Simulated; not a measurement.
# Co3Cl2: a trial structure relaxed, part 2 of 3

Where does Co3Cl2 go from the start given, anti-A-type sesquioxide type (P-3m1, No. 164)?

DFT PBE, scalar-relativistic, plane waves, PAW. The steps go on from the part before.

### 3 A loose first relaxation

File input.yaml:

```yaml
crystal:
  lattice:
    - [3.9023234866, 0.0, 0.0]
    - [-1.9511617433, 3.3795112732, 0.0]
    - [0.0, 0.0, 6.0713814652]
  atoms:
    - { symbol: Co, position: [0.0, 0.0, 0.0], spin: 2.07 }
    - { symbol: Co, position: [0.3333333333, 0.6666666667, 0.645], spin: 1.83 }
    - { symbol: Co, position: [0.6666666667, 0.3333333333, 0.355], spin: 1.83 }
    - { symbol: Cl, position: [0.3333333333, 0.6666666667, 0.245], spin: 0.11 }
    - { symbol: Cl, position: [0.6666666667, 0.3333333333, 0.755], spin: 0.11 }
basis:
  ecutwfc: 420
kpoints:
  mp_grid: { grid: [6, 6, 4] }
hamiltonian:
  xc: pbe
scf:
  occupations: { method: gaussian, width: 0.1 }
  lower_state_search: "off"
output:
  forces: true
  stress: true
  eigenvalues: true
  populations: true
magnetization:
  spin_polarized: true
relax:
  adjacent_minimum: "off"
  f_tol: 0.04
  max_steps: 70
  cell: { stress_tol: 0.4 }
```

Started as:

```sh
dft run input.yaml --threads 1 --pin off --max-ram 2560MiB --backend cpu --events-out ev --progress --plain --runs-dir out
```

Output:

```text
Warning: RAYON_NUM_THREADS=1 ignored (pool sized by the plan → 1); use --threads N
Engine: dft, aarch64-unknown-linux-gnu
Pseudopotentials: kind: paw
Pseudopotential: Co, paw, valence charge 17, recommended cutoff 420 eV (normal), Co.paw
Pseudopotential: Cl, paw, valence charge 7, recommended cutoff 420 eV (normal), Cl.paw
Functional definition: PBE
  parameter kappa = 0.804
  parameter beta = 0.06672455060314922
  exchange = pbe_x(kappa = kappa, mu = beta*pi^2/3)
  correlation = pbe_c(beta = beta)
Crystal: 5 atoms, lattice volume = 80.069 Å³
Basis set: ecut = 420 eV, 1545 PW (Γ), exchange–correlation on 54×54×90 points (8 copies of the dense FFT grid, shifted against one another)
Bands: 43, of which v1, the nominal top of the filled ones, is band 33 counted from 1 (32 counted from 0)
Symmetry: 12 space group operations
Space group: P-3m1 (ITA 164), of the structure as read, at distance tolerance 4.3e-5 Å
Magnetic group: BNS 164.85 (UNI 1315), of the structure as read, at distance tolerance 4.3e-5 Å
k-points: 24 of 144
Non-local potential: Co, projectors of the file, l = 0: 3, l = 1: 2, l = 2: 3, l = 3: 1
Non-local potential: Cl, projectors of the file, l = 0: 2, l = 1: 2, l = 2: 2
PAW form: soft (Blöchl's): semilocal exchange-correlation on the pseudo side does not see the compensation charge
PAW one-centre angular grid: Co, 590 points (default); XC on 64 Gauss nodes
PAW one-centre angular grid: Cl, 110 points (default); XC on 64 Gauss nodes
Initial density: superposition of atomic densities (chi_scale 0.1, normalization cell, long waves kept (reshape's long-wave potential 0.05 eV rms))
Starting moments: Σ|m| = 5.95 μB on 5 of 5 sites
Initial wavefunctions: pseudopotential atomic-orbital guess
Functional: x = pbe(κ = 0.804, μ = 0.2195149727645171), c = pbe(β = 0.06672455060314922)
SCF iter   1: F=—  HF=-17551.836287 eV  |F-HF|=—  |Δ(HF+E_count)|=         —  Δρ=3.37e-1 (↑1.21e-1 ↓3.37e-1)  dr2=1.48e2  dr2_m=1.01e1  M=1.644 μB ∫|m|=1.655 μB  β_m=0.30  ethr=3.10e-3  ⟨swp⟩=6.8  Hψ=7369  notcnv=0
preconditioner: auto → Kerker (q_TF=auto, 2.635 Å⁻¹)  [metal: Δε(μ)=0.019 eV  Ē_g=9.408 eV  σ=0.100 eV  W_gap=0.11  n_scr=22 (ndim 8)  ℏωp=26.6 eV  f_vac=0.004  D(μ)=3.96/eV (n_scr^D=34)]
spin=Collinear: Kerker preconditioning applied to the charge; magnetization (m = ρ↑ − ρ↓) channel mixes plain (no charge-response kernel on spin).
SCF iter   2: F=—  HF=-17535.955510 eV  |F-HF|=—  |Δ(HF+E_count)|=    1.59e1  Δρ=2.11e-1 (↑3.92e-2 ↓2.11e-1)  dr2=4.55e1  dr2_m=6.87e0  M=5.192 μB ∫|m|=5.278 μB  β_m=0.30  ethr=3.10e-3  ⟨swp⟩=3.6  Hψ=5331  notcnv=0  defer=173
SCF iter   3: F=—  HF=-17539.015917 eV  |F-HF|=—  |Δ(HF+E_count)|=    3.06e0  Δρ=2.94e-1 (↑5.72e-2 ↓2.94e-1)  dr2=8.29e1  dr2_m=1.09e1  M=4.921 μB ∫|m|=5.046 μB  β_m=0.30  ethr=3.10e-3  ⟨swp⟩=3.1  Hψ=5295  notcnv=0  defer=91
SCF iter   4: F=—  HF=-17534.190451 eV  |F-HF|=—  |Δ(HF+E_count)|=    4.83e0  Δρ=1.13e-1 (↑3.47e-2 ↓1.13e-1)  dr2=1.49e1  dr2_m=1.74e0  M=5.081 μB ∫|m|=5.209 μB  β_m=0.30  ethr=3.10e-3  ⟨swp⟩=3.1  Hψ=4503  notcnv=0  defer=137
SCF iter   5: F=—  HF=-17536.609830 eV  |F-HF|=—  |Δ(HF+E_count)|=    2.42e0  Δρ=3.59e-1 (↑4.96e-2 ↓3.59e-1)  dr2=1.41e2  dr2_m=1.79e1  M=4.716 μB ∫|m|=4.921 μB  β_m=0.30  ethr=3.10e-3  ⟨swp⟩=3.1  Hψ=3887  notcnv=0  defer=129
SCF iter   6: F=—  HF=-17533.549967 eV  |F-HF|=—  |Δ(HF+E_count)|=    3.06e0  Δρ=9.36e-2 (↑2.55e-2 ↓9.36e-2)  dr2=1.06e1  dr2_m=1.29e0  M=5.301 μB ∫|m|=5.521 μB  β_m=1.00  ethr=3.10e-3  ⟨swp⟩=2.5  Hψ=3240  notcnv=0  defer=162
SCF iter   7: F=—  HF=-17533.378826 eV  |F-HF|=—  |Δ(HF+E_count)|=   1.71e-1  Δρ=4.55e-2 (↑4.55e-2 ↓1.55e-2)  dr2=1.76e0  dr2_m=5.06e-1  M=5.294 μB ∫|m|=5.601 μB  β_m=0.30  ethr=3.10e-3  ⟨swp⟩=2.1  Hψ=3418  notcnv=0  defer=139
SCF iter   8: F=—  HF=-17533.446579 eV  |F-HF|=—  |Δ(HF+E_count)|=   6.78e-2  Δρ=4.00e-2 (↑4.00e-2 ↓1.99e-2)  dr2=4.22e-1  dr2_m=6.39e-1  M=5.272 μB ∫|m|=5.584 μB  β_m=0.30  ethr=2.71e-3  ⟨swp⟩=1.5  Hψ=2112  notcnv=0  defer=132
SCF iter   9: F=—  HF=-17533.530847 eV  |F-HF|=—  |Δ(HF+E_count)|=   8.43e-2  Δρ=4.35e-2 (↑3.05e-2 ↓4.35e-2)  dr2=1.57e-1  dr2_m=9.99e-1  M=5.262 μB ∫|m|=5.589 μB  β_m=0.30  ethr=6.49e-4  ⟨swp⟩=1.7  Hψ=2511  notcnv=0  defer=95
SCF iter  10: F=—  HF=-17533.611608 eV  |F-HF|=—  |Δ(HF+E_count)|=   8.08e-2  Δρ=2.55e-2 (↑2.55e-2 ↓5.48e-3)  dr2=4.68e-1  dr2_m=1.36e-1  M=5.268 μB ∫|m|=5.616 μB  β_m=0.30  ethr=2.41e-4  ⟨swp⟩=2.0  Hψ=2703  notcnv=0  defer=102
SCF iter  11: F=—  HF=-17533.633360 eV  |F-HF|=—  |Δ(HF+E_count)|=   2.18e-2  Δρ=3.71e-2 (↑1.80e-2 ↓3.71e-2)  dr2=3.46e-1  dr2_m=5.53e-1  M=5.273 μB ∫|m|=5.636 μB  β_m=0.30  ethr=2.41e-4  ⟨swp⟩=1.5  Hψ=2390  notcnv=0  defer=100
SCF iter  12: F=—  HF=-17533.659619 eV  |F-HF|=—  |Δ(HF+E_count)|=   2.63e-2  Δρ=2.91e-2 (↑1.20e-2 ↓2.91e-2)  dr2=3.01e-1  dr2_m=3.06e-1  M=5.276 μB ∫|m|=5.656 μB  β_m=0.30  ethr=2.41e-4  ⟨swp⟩=1.0  Hψ=2037  notcnv=0  defer=100
SCF iter  13: F=—  HF=-17533.670990 eV  |F-HF|=—  |Δ(HF+E_count)|=   1.14e-2  Δρ=2.05e-2 (↑7.41e-3 ↓2.05e-2)  dr2=1.81e-1  dr2_m=1.41e-1  M=5.280 μB ∫|m|=5.675 μB  β_m=0.30  ethr=2.41e-4  ⟨swp⟩=1.0  Hψ=1950  notcnv=0  defer=100
SCF iter  14: F=—  HF=-17533.728363 eV  |F-HF|=—  |Δ(HF+E_count)|=   5.74e-2  Δρ=4.57e-2 (↑9.16e-3 ↓4.57e-2)  dr2=2.55e0  dr2_m=2.63e-1  M=5.281 μB ∫|m|=5.687 μB  β_m=0.30  ethr=2.41e-4  ⟨swp⟩=2.0  Hψ=2589  notcnv=0  defer=100
SCF iter  15: F=—  HF=-17533.674247 eV  |F-HF|=—  |Δ(HF+E_count)|=   5.41e-2  Δρ=9.10e-3 (↑9.10e-3 ↓3.58e-3)  dr2=7.02e-2  dr2_m=2.02e-2  M=5.282 μB ∫|m|=5.690 μB  β_m=0.30  ethr=2.41e-4  ⟨swp⟩=1.6  Hψ=2544  notcnv=0  defer=97
Mixer restart at iter 15: flushing history
spin-set hold released at iteration 15 (site moments' squared step at or under half its running peak, from the soft ceiling on): the magnetisation degrees of freedom join the quasi-Newton model from the next iteration; the mixer history was flushed
SCF iter  16: F=—  HF=-17533.695000 eV  |F-HF|=—  |Δ(HF+E_count)|=   2.08e-2  Δρ=3.49e-2 (↑3.97e-3 ↓3.49e-2)  dr2=7.82e-1  dr2_m=2.74e-1  M=5.286 μB ∫|m|=5.702 μB  β_m=0.14  ethr=1.08e-4  ⟨swp⟩=2.0  Hψ=2476  notcnv=0  defer=99  recentre
SCF iter  17: F=—  HF=-17533.676028 eV  |F-HF|=—  |Δ(HF+E_count)|=   1.90e-2  Δρ=7.73e-3 (↑7.73e-3 ↓4.16e-3)  dr2=2.22e-2  dr2_m=2.33e-2  M=5.283 μB ∫|m|=5.694 μB  β_m=0.06  ethr=1.08e-4  ⟨swp⟩=2.0  Hψ=2498  notcnv=0  defer=99
SCF iter  18: F=—  HF=-17533.678287 eV  |F-HF|=—  |Δ(HF+E_count)|=   2.26e-3  Δρ=6.35e-3 (↑6.35e-3 ↓5.43e-3)  dr2=2.74e-3  dr2_m=2.46e-2  M=5.284 μB ∫|m|=5.699 μB  β_m=0.16  ethr=3.41e-5  ⟨swp⟩=1.0  Hψ=2221  notcnv=0  defer=99
SCF iter  19: F=—  HF=-17533.684691 eV  |F-HF|=—  |Δ(HF+E_count)|=   6.40e-3  Δρ=3.14e-3 (↑3.14e-3 ↓2.55e-3)  dr2=1.95e-3  dr2_m=5.32e-3  M=5.285 μB ∫|m|=5.714 μB  β_m=0.40  ethr=4.22e-6  ⟨swp⟩=2.1  Hψ=3076  notcnv=0  defer=99
SCF iter  20: F=—  HF=-17533.687617 eV  |F-HF|=—  |Δ(HF+E_count)|=   2.93e-3  Δρ=2.33e-3 (↑3.61e-4 ↓2.33e-3)  dr2=3.83e-3  dr2_m=8.72e-4  M=5.284 μB ∫|m|=5.724 μB  β_m=0.70  ethr=3.00e-6  ⟨swp⟩=2.2  Hψ=3285  notcnv=0  defer=99
SCF iter  21: F=—  HF=-17533.688099 eV  |F-HF|=—  |Δ(HF+E_count)|=   4.81e-4  Δρ=2.42e-3 (↑4.54e-4 ↓2.42e-3)  dr2=5.41e-3  dr2_m=8.49e-4  M=5.286 μB ∫|m|=5.727 μB  β_m=0.77  ethr=3.00e-6  ⟨swp⟩=2.1  Hψ=2503  notcnv=0  defer=99
SCF iter  22: F=—  HF=-17533.688202 eV  |F-HF|=—  |Δ(HF+E_count)|=   1.03e-4  Δρ=4.28e-4 (↑5.28e-5 ↓4.28e-4)  dr2=3.96e-5  dr2_m=3.03e-5  M=5.285 μB ∫|m|=5.724 μB  β_m=0.88  ethr=3.00e-6  ⟨swp⟩=2.0  Hψ=2305  notcnv=0  defer=102
SCF iter  23: F=—  HF=-17533.688402 eV  |F-HF|=—  |Δ(HF+E_count)|=   2.00e-4  Δρ=6.37e-4 (↑1.12e-4 ↓6.37e-4)  dr2=5.16e-4  dr2_m=5.49e-5  M=5.285 μB ∫|m|=5.723 μB  β_m=0.88  ethr=6.10e-8  ⟨swp⟩=2.0  Hψ=3496  notcnv=0  defer=105
SCF iter  24: F=—  HF=-17533.688389 eV  |F-HF|=—  |Δ(HF+E_count)|=   1.28e-5  Δρ=4.12e-5 (↑1.87e-5 ↓4.12e-5)  dr2=2.58e-6  dr2_m=5.46e-7  M=5.285 μB ∫|m|=5.723 μB  β_m=0.94  ethr=6.10e-8  ⟨swp⟩=2.0  Hψ=2328  notcnv=0  defer=105
SCF iter  25: F=—  HF=-17533.688390 eV  |F-HF|=—  |Δ(HF+E_count)|=   1.48e-6  Δρ=2.35e-4 (↑3.42e-5 ↓2.35e-4)  dr2=6.03e-5  dr2_m=7.47e-6  M=5.285 μB ∫|m|=5.722 μB  β_m=0.94  ethr=3.96e-9  ⟨swp⟩=2.0  Hψ=3290  notcnv=0  defer=105
SCF iter  26: F=—  HF=-17533.688389 eV  |F-HF|=—  |Δ(HF+E_count)|=   1.57e-6  Δρ=2.04e-5 (↑3.53e-6 ↓2.04e-5)  dr2=4.61e-7  dr2_m=5.95e-8  M=5.285 μB ∫|m|=5.722 μB  β_m=0.91  ethr=3.96e-9  ⟨swp⟩=2.0  Hψ=2379  notcnv=0  defer=105
iter 27 did not close the SCF: its close was put off until two iterations running show no level that it waits for move by more than its bar (scf_convergence_deferred on its scf_iter line)
SCF iter  27: F=-17533.688389 eV  HF=-17533.688389 eV  |F-HF|=5.66e-8  |Δ(HF+E_count)|=   2.08e-9  Δρ=8.11e-6 (↑1.50e-6 ↓8.11e-6)  dr2=6.74e-8  dr2_m=8.51e-9  M=5.285 μB ∫|m|=5.722 μB  β_m=0.96  ethr=1.54e-10  ⟨swp⟩=8.5  Hψ=8082  notcnv=0
iter 28 did not close the SCF: its close was put off until two iterations running show no level that it waits for move by more than its bar (scf_convergence_deferred on its scf_iter line)
SCF iter  28: F=-17533.688389 eV  HF=-17533.688389 eV  |F-HF|=8.06e-8  |Δ(HF+E_count)|=  3.93e-10  Δρ=9.24e-6 (↑1.08e-6 ↓9.24e-6)  dr2=9.06e-8  dr2_m=1.25e-8  M=5.285 μB ∫|m|=5.722 μB  β_m=0.69  ethr=1.04e-10  ⟨swp⟩=2.0  Hψ=5091  notcnv=0
SCF iter  29: F=-17533.688389 eV  HF=-17533.688389 eV  |F-HF|=5.43e-8  |Δ(HF+E_count)|=  7.31e-10  Δρ=7.54e-6 (↑9.42e-7 ↓7.54e-6)  dr2=6.04e-8  dr2_m=8.14e-9  M=5.285 μB ∫|m|=5.722 μB  ethr=1.04e-10  ⟨swp⟩=1.0  Hψ=4197  notcnv=0
SCF 1 converged in 29 iterations: F = -17533.688389 eV  dr2 = 6.04e-8
relax step   1: F+E_penalty+E_count = -17533.68838867 eV  Δ(F+E_penalty+E_count) = +0.000e0 eV  max|allowed force component| = 9.956e-2 eV/Å  Δτ_max = 0.0000 Å  P = -7.093 GPa  Ω = 80.069 Å³  (29 SCF iters, dr2 threshold 1.00e-7 eV, accepted)
[... 22 lines left out ...]
relax step   2: F+E_penalty+E_count = -17533.92155746 eV  Δ(F+E_penalty+E_count) = -2.332e-1 eV  max|allowed force component| = 1.295e-1 eV/Å  Δτ_max = 0.0508 Å  P = -5.028 GPa  Ω = 74.896 Å³  energy of the carried Pulay correction = +2.366e-3 eV  (13 SCF iters, dr2 threshold 5.00e-7 eV, accepted)
[... 23 lines left out ...]
relax step   3: F+E_penalty+E_count = -17534.04039875 eV  Δ(F+E_penalty+E_count) = -1.188e-1 eV  max|allowed force component| = 1.035e-1 eV/Å  Δτ_max = 0.0358 Å  P = +0.762 GPa  Ω = 68.903 Å³  energy of the carried Pulay correction = +5.314e-3 eV  (15 SCF iters, dr2 threshold 5.00e-7 eV, accepted)
[... 20 lines left out ...]
relax step   4: F+E_penalty+E_count = -17534.04853601 eV  Δ(F+E_penalty+E_count) = -8.137e-3 eV  max|allowed force component| = 5.418e-2 eV/Å  Δτ_max = 0.0354 Å  P = +0.198 GPa  Ω = 69.186 Å³  energy of the carried Pulay correction = +5.169e-3 eV  (13 SCF iters, dr2 threshold 5.00e-7 eV, accepted)
[... 15 lines left out ...]
relax step   5: F+E_penalty+E_count = -17534.04947127 eV  Δ(F+E_penalty+E_count) = -9.353e-4 eV  max|allowed force component| = 3.416e-2 eV/Å  Δτ_max = 0.0124 Å  P = -0.088 GPa  Ω = 69.401 Å³  energy of the carried Pulay correction = +5.060e-3 eV  (10 SCF iters, dr2 threshold 4.48e-7 eV, accepted)
[... 15 lines left out ...]
relax step   6: F+E_penalty+E_count = -17534.04417985 eV  Δ(F+E_penalty+E_count) = +5.291e-3 eV  max|allowed force component| = 3.428e-2 eV/Å  Δτ_max = 0.0000 Å  P = -0.081 GPa  Ω = 69.401 Å³  stress off target by 1.95e-1 GPa  SCF on the basis re-selected at this cell (its energy is not comparable with the rows above)  (9 SCF iters)
basis re-selected at this cell: Δ(F+E_penalty+E_count) = +5.291e-3 eV, ΔP = +0.007 GPa vs the last step (what re-selecting the basis moved, of the pressure what is left beyond the Pulay correction that the steps carried, after the strain that the cell walked since its last selection, with what the two solves' SCF thresholds leave and, on support functions, any second-order correction that the steps lacked; it is no measure of the basis error at this ecutwfc). The dense FFT grid was sized anew with the basis: this SCF ran on 27×27×40 points, the steps before it on 27×27×45, so part of this shift can come from that change (see relax.cell in the input reference). This SCF's stress stands 1.95e-1 GPa from its target on what of the cell is left free (relax.cell.stress_tol is 4.00e-1 GPa) and its largest allowed force component is 3.43e-2 eV/Å (relax.f_tol is 4.00e-2 eV/Å): within both
SCF converged after 9 iterations
Magnetization: 5.0881 μB (35.0440 up, 29.9560 down)
Absolute magnetization: 5.4885 μB (∫|ρ↑−ρ↓|, with the PAW one-centre terms)
Spin contamination: 0.0953 ħ² per cell (⟨S²⟩ above its minimum at these occupations)
Per-site moments (μB) at R_I (Å): [(1.7787404486357226, 1.0560809943375922), (1.5966743206588743, 0.9424754634121789), (1.5966743206588743, 0.942475463412179), (0.12047138764672069, 0.942475463412179), (0.12047138764672062, 0.9424754634121789)]
Free energy (F): -17534.044180 eV
Harris-Foulkes:  -17534.044180 eV  (|F-HF|=9.68e-10)
Internal energy: -17534.026019 eV  (E = F + TS)
E sigma→0 (E₀):  -17534.035100 eV
Entropy (-TS):   -0.018160 eV (-3.632 meV/atom)
Fermi energy:    13.950612 eV
--- Per-component energies (eV) ---
  E_band       = -913.175490
  E_kinetic    = 1680.034909
  E_local      = -10969.341206  (includes V_loc(G=0)·N_el)
  E_nonlocal   = 1465.276369
  E_hartree    = 4632.929129
  E_xc         = -683.610093
  E_vxc        = -849.911676  (∫ρ·V_xc dr)
  E_paw        = -5890.910436  (= ΣΔE_a)
  E_vpaw       = -1505.091153  (= ΣTr[D̂ρ^β])
  E_aug_tail   = 0.000430  (compensation charges beyond the density's cutoff)
  E_ewald      = -7768.405120
  E_smearing   = -0.018160  (= −TS)
  E_closure    = 0.000000  (closes the sum)
  Σ components = -17534.044180   (vs F -17534.044180, Δ=0.00e0)
--- Forces (eV/Å), atoms counted from 1 ---
  atom   1  Co     0.00000000    -0.00000000     0.00000000
  atom   2  Co     0.00000000    -0.00000000     0.03427569
  atom   3  Co    -0.00000000     0.00000000    -0.03427569
  atom   4  Cl     0.00000000    -0.00000000     0.00505917
  atom   5  Cl    -0.00000000     0.00000000    -0.00505917
  max |Σ_I F_I| component: 3.70e-17 eV/Å
--- Stress (GPa, compression-positive) ---
       -0.195360       0.000000       0.000000
       -0.000000      -0.195360       0.000000
       -0.000000       0.000000       0.147170
  P = ⅓ Tr σ = -0.0812 GPa (-0.812 kbar)
--- Band table (eV; the first three rows and the last of 48) ---
  k-point 0 ↑: bands = ["-81.7945", "-81.6819", "-81.6775", "-45.1515", "-45.1515", "-45.1043", "-45.0769", "-45.0526", "-45.0114", "-45.0114", "-44.9960", "-44.9960", "-5.5112", "-4.5728", "4.8805", "6.2379", "6.2379", "6.8389", "6.8389", "7.8656", "10.4707", "10.4707", "11.3892", "11.5993", "11.5993", "11.9659", "11.9659", "12.2226", "12.2372", "12.2372", "12.7305", "12.9053", "13.2036", "13.2036", "13.5735", "13.5735", "14.5290", "18.2858", "18.2858", "19.5955", "20.2905", "20.2905", "22.6577"]
[... 3 lines left out ...]
--- Relaxed structure (5 steps of the walk, 5 accepted, 1 SCFs on fresh bases) ---
  F+E_penalty+E_count = -17534.04417985 eV   max|allowed force component| = 3.428e-2 eV/Å   (the final SCF, on the basis selected at the relaxed cell)
  cell:  # Å, volume = 69.4014 Å³
    - [3.845335196339104, 5.81238360987836e-34, -3.522371606639273e-17]
    - [-1.922667598169552, 3.330157966096086, 1.7611858033196358e-17]
    - [-5.480238058036236e-17, -8.681399763288121e-33, 5.419622045600168]
  atoms:
    - { symbol: Co, position: [3.765709149619207e-34, 3.153359020721086e-34, -2.2857710205427365e-19] }
    - { symbol: Co, position: [0.3333333333333333, 0.6666666666666666, 0.6651329774997743] }
    - { symbol: Co, position: [0.6666666666666666, 0.3333333333333333, 0.3348670225002259] }
    - { symbol: Cl, position: [0.3333333333333333, 0.6666666666666666, 0.2352644165699597] }
    - { symbol: Cl, position: [0.6666666666666666, 0.3333333333333333, 0.7647355834300402] }
--- Löwdin populations: 5 sites ---
  site symbol       q [e]    m [muB]
     0     Co     16.5831     1.7302
     1     Co     16.5846     1.5747
     2     Co     16.5846     1.5747
     3     Cl      7.1441     0.2141
     4     Cl      7.1441     0.2141
  spilling = 0.014759 (of n_electrons = 65.000000)
```

Run time: 2.6 min. Hardware: 1 thread of Arm Neoverse N1, shared host; peak memory 0.44 GiB.

The steps of the relaxation:

```csv
step,E - E(step 1) (eV/cell),largest force component (eV/Å),pressure (GPa),volume (Å³)
1,0.0000,0.0996,-7.09,80.07
2,-0.2332,0.1295,-5.03,74.90
3,-0.3520,0.1035,0.76,68.90
4,-0.3601,0.0542,0.20,69.19
5,-0.3611,0.0342,-0.09,69.40
6,-0.3558,0.0343,-0.08,69.40
```

Step 1 is the start. Step 6 repeats the geometry before it on a plane-wave basis chosen anew for that cell, so its energy need not be comparable with the rows above.

|  | before | after | change |
| --- | --- | --- | --- |
| a (Å) | 3.902 | 3.845 | -1.5 % |
| b (Å) | 3.902 | 3.845 | -1.5 % |
| c (Å) | 6.071 | 5.420 | -10.7 % |
| volume (Å³/atom) | 16.01 | 13.88 | -13.3 % |
| shortest distance (Å) | 2.350 | 2.285 | -2.8 % |
| space group (0.01 Å) | P-3m1 | P-3m1 | same |

Forces and stress were held to the start's 12 operations: a distortion of lower symmetry was not tested.

Per atom:

| atom | moment in the atom's sphere (μB) | Löwdin electrons |
| --- | --- | --- |
| Co1 | 1.78 | 16.58 |
| Co2 | 1.60 | 16.58 |
| Co3 | 1.60 | 16.58 |
| Cl4 | 0.12 | 7.14 |
| Cl5 | 0.12 | 7.14 |

The Löwdin counts miss 0.96 of the 65 electrons, which the atomic orbitals do not span, so they are no charges.

(Continued in part 3 of 3.)
